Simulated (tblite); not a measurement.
**GFN1-xTB run of C2H4Ge (SMILES [CH]1=[CH][GeH2]1)**

What is the energy change on altering one bond length of C2H4Ge at GFN1-xTB? The job is set up through a Python script.

Program for the calculation: tblite 0.8.0.

15 further runs of the same task are left out: 15 set aside as unsound or not needed.

**1. The structure to begin with**

C2H4Ge has 7 atoms, charge 0, and is taken as a singlet. As SMILES, `[CH]1=[CH][GeH2]1`. The shape comes from GFN2-xTB, which is rough for such elements, and wasn't checked as a minimum.

Bond lengths: C1–C2 1.339 Å, C1–Ge3 1.903 Å, C2–Ge3 1.903 Å, C1–H4 1.077 Å, C2–H5 1.076 Å, Ge3–H6 1.492 Å, Ge3–H7 1.492 Å. Some angles: C1–C2–Ge3 69.4°, C2–C1–Ge3 69.4°, C1–Ge3–C2 41.2°, C1–C2–H5 133.9°, Ge3–C2–H5 156.7°, C2–C1–H4 134.0°, Ge3–C1–H4 156.6°, C1–Ge3–H6 119.9°, C1–Ge3–H7 120.0°, C2–Ge3–H6 119.7°.

**2. Energy and gradient at GFN1-xTB**

molecule.xyz

```xyz
7

C     -0.805680    -0.574850    -0.246080
C      0.075510     0.079450    -1.013180
Ge     0.481130     0.323460     0.830520
H     -1.666220    -1.188390    -0.452570
H      0.195530     0.197940    -2.075550
H      0.122650     1.606360     1.501620
H      1.597080    -0.443970     1.455260
```

script.py

```python
# GFN1-xTB energy and gradient
import json
import numpy as np
from tblite.interface import Calculator
from tblite.interface import symbols_to_numbers

symbols = list(map(str, np.loadtxt("molecule.xyz", skiprows=2, usecols=0, dtype=str, ndmin=1)))
numbers = np.array(symbols_to_numbers(symbols))
positions = np.loadtxt("molecule.xyz", skiprows=2, usecols=(1, 2, 3), ndmin=2) / 0.52917721

tb = Calculator("GFN1-xTB", numbers, positions, charge=0, uhf=0)
tb.set("accuracy", 0.1)
tb.add("spin-polarization", 1.0)
wfn = tb.singlepoint()

print(f"total energy: {wfn.get('energy'):.8f} Eh")
eps = np.atleast_2d(wfn.get("orbital-energies")) * 27.211386
occ = np.atleast_2d(wfn.get("orbital-occupations"))
filled = occ.sum(axis=0) if eps.shape[0] == 1 else occ[0]
homo = np.nonzero(filled > 0.5)[0].max()
print(f"HOMO {eps[0, homo]:.4f} eV")
if homo + 1 < eps.shape[1]:
    print(f"LUMO {eps[0, homo + 1]:.4f} eV, gap {eps[0, homo + 1] - eps[0, homo]:.4f} eV")
mu = wfn.get("dipole") * 2.541746
print(f"dipole: {np.linalg.norm(mu):.4f} D, components " + " ".join(f"{c:.4f}" for c in mu))
q = wfn.get("charges")
g = wfn.get("gradient")
print("atom     charge      dE/dx        dE/dy        dE/dz   (Eh/bohr)")
for i, s in enumerate(symbols):
    print(f"{s:<2}{i + 1:<3} {q[i]:9.4f} {g[i, 0]:12.7f} {g[i, 1]:12.7f} {g[i, 2]:12.7f}")
print(f"gradient norm {np.linalg.norm(g):.6f} Eh/bohr")
out = {k: np.asarray(wfn.get(k)).tolist() for k in ("energy", "gradient", "charges", "dipole", "orbital-energies", "orbital-occupations")}
out.update(symbols=symbols, positions=(positions * 0.529177210903).tolist())
json.dump(out, open("results.json", "w"))
```

Launch:

```console
$ python script.py
```

The program printed:

```text
------------------------------------------------------------
  cycle        total energy    energy error   density error
------------------------------------------------------------
      1     -7.764971527148  -7.8843653E+00   4.0399649E-01
      2     -7.823927890485  -5.8956363E-02   2.3155834E-01
      3     -7.810884675068   1.3043215E-02   1.8853733E-01
      4     -7.914600561327  -1.0371589E-01   4.2208255E-02
      5     -7.922510299924  -7.9097386E-03   7.7184364E-03
      6     -7.922506137048   4.1628765E-06   2.4132520E-03
      7     -7.922527982761  -2.1845713E-05   4.4366596E-04
      8     -7.922528106849  -1.2408774E-07   1.8007679E-04
      9     -7.922528146172  -3.9323021E-08   6.9147965E-05
     10     -7.922528166715  -2.0542897E-08   2.1716728E-05
     11     -7.922528169028  -2.3133602E-09   3.0364699E-07
------------------------------------------------------------

 total:                                   0.005 sec
total energy: -7.92252817 Eh
HOMO -11.0565 eV
LUMO -7.8135 eV, gap 3.2430 eV
dipole: 0.0581 D, components -0.0313 -0.0234 -0.0430
atom     charge      dE/dx        dE/dy        dE/dz   (Eh/bohr)
C 1     -0.0704    0.0084072    0.0063991   -0.0116769
C 2     -0.0710   -0.0115566   -0.0085395    0.0052746
Ge3      0.0514   -0.0025093   -0.0018169   -0.0043491
H 4      0.0544    0.0039599    0.0027646    0.0018184
H 5      0.0544   -0.0000700   -0.0000671    0.0059489
H 6     -0.0096   -0.0008435    0.0030623    0.0014707
H 7     -0.0092    0.0026124   -0.0018025    0.0015134
gradient norm 0.024443 Eh/bohr
```

Run time: 0.23 s. Hardware: 1 thread of Intel Xeon at 2.70GHz, shared host.

**3. The distorted shape**

start.xyz

```xyz
7

C     -0.698139    -0.959709    -0.447404
C      0.183051    -0.305409    -1.214504
Ge     0.588671    -0.061399     0.629196
H     -1.558679    -1.573249    -0.653894
H      0.303071    -0.186919    -2.276874
H      0.122650     1.606360     1.501620
H      1.704621    -0.828829     1.253936
```

calc.py

```python
import json
import numpy as np
from tblite.interface import Calculator
from tblite.interface import symbols_to_numbers

symbols = list(map(str, np.loadtxt("start.xyz", skiprows=2, usecols=0, dtype=str, ndmin=1)))
numbers = np.array(symbols_to_numbers(symbols))
positions = np.loadtxt("start.xyz", skiprows=2, usecols=(1, 2, 3), ndmin=2) / 0.5291772

xtb = Calculator("GFN1-xTB", numbers, positions, charge=0, uhf=0)
xtb.set("verbosity", 0)
xtb.set("accuracy", 0.1)
xtb.add("spin-polarization", 1.0)
wfn = xtb.singlepoint()

print(f"total energy: {wfn.get('energy'):.8f} Eh")
eps = np.atleast_2d(wfn.get("orbital-energies")) * 27.211386
occ = np.atleast_2d(wfn.get("orbital-occupations"))
filled = occ.sum(axis=0) if eps.shape[0] == 1 else occ[0]
homo = np.nonzero(filled > 0.5)[0].max()
print("  MO   occupation   energy/eV")
for i in range(max(0, homo - 4), min(eps.shape[1], homo + 5)):
    print(f"{i + 1:4d} {filled[i]:10.4f} {eps[0, i]:12.4f}")
mu = wfn.get("dipole") * 2.541746
print(f"dipole: {np.linalg.norm(mu):.4f} D, components " + " ".join(f"{c:.4f}" for c in mu))
q = wfn.get("charges")
g = wfn.get("gradient")
print("atom     charge      dE/dx        dE/dy        dE/dz   (Eh/bohr)")
for i, s in enumerate(symbols):
    print(f"{s:<2}{i + 1:<3} {q[i]:9.4f} {g[i, 0]:12.7f} {g[i, 1]:12.7f} {g[i, 2]:12.7f}")
print(f"gradient norm {np.linalg.norm(g):.6f} Eh/bohr")
out = {k: np.asarray(wfn.get(k)).tolist() for k in ("energy", "gradient", "charges", "dipole", "orbital-energies", "orbital-occupations")}
out.update(symbols=symbols, positions=(positions * 0.529177210903).tolist())
json.dump(out, open("results.json", "w"))
```

Launch:

```console
$ python calc.py
```

The program printed:

```text
total energy: -7.89021404 Eh
  MO   occupation   energy/eV
   4     1.0000     -14.6571
   5     1.0000     -13.2149
   6     1.0000     -12.7202
   7     1.0000     -12.2866
   8     1.0000     -11.0177
   9     0.0000      -7.6909
  10     0.0000      -7.5774
  11     0.0000      -5.9936
  12     0.0000      -4.6968
dipole: 1.3331 D, components 0.2946 -1.1446 -0.6167
atom     charge      dE/dx        dE/dy        dE/dz   (Eh/bohr)
C 1     -0.0677    0.0087573    0.0060939   -0.0143308
C 2     -0.0683   -0.0133085   -0.0104302    0.0044215
Ge3      0.0844    0.0107493   -0.0379508   -0.0196103
H 4      0.0509    0.0036256    0.0024517    0.0021369
H 5      0.0509    0.0003194    0.0001711    0.0056281
H 6     -0.0555   -0.0132869    0.0442814    0.0220155
H 7      0.0053    0.0031439   -0.0046170   -0.0002608
gradient norm 0.072622 Eh/bohr
```

Run time: 0.18 s. Hardware: 1 thread of Intel Xeon at 2.70GHz, shared host.

**4. Results**

At GFN1-xTB:

| quantity | value |
| --- | --- |
| first shape: total energy | -7.92253 Eh |
| first shape: dipole moment | 0.06 D |
| first shape: HOMO energy | -11.06 eV |
| first shape: LUMO energy | -7.81 eV |
| first shape: HOMO–LUMO gap | 3.24 eV |
| first shape: largest force on an atom | 0.810 eV/Å |
| distorted shape: total energy | -7.89021 Eh |
| distorted shape: dipole moment | 1.33 D |
| distorted shape: HOMO energy | -11.02 eV |
| distorted shape: LUMO energy | -7.69 eV |
| distorted shape: HOMO–LUMO gap | 3.33 eV |
| distorted shape: largest force on an atom | 2.633 eV/Å |
| energy change with the Ge3–H6 bond stretched from 1.492 to 1.939 Å | 0.879 eV |

With the Ge3–H6 bond stretched from 1.492 to 1.939 Å the energy rises by 0.88 eV (20.3 kcal/mol). The first shape isn't relaxed at this level, so the change isn't measured from a minimum. The largest force (first shape) is 0.81 eV/Å: the shape isn't a stationary point for this species at this level. Mulliken charges (distorted shape) run from -0.07 on C2 to +0.08 on Ge3.
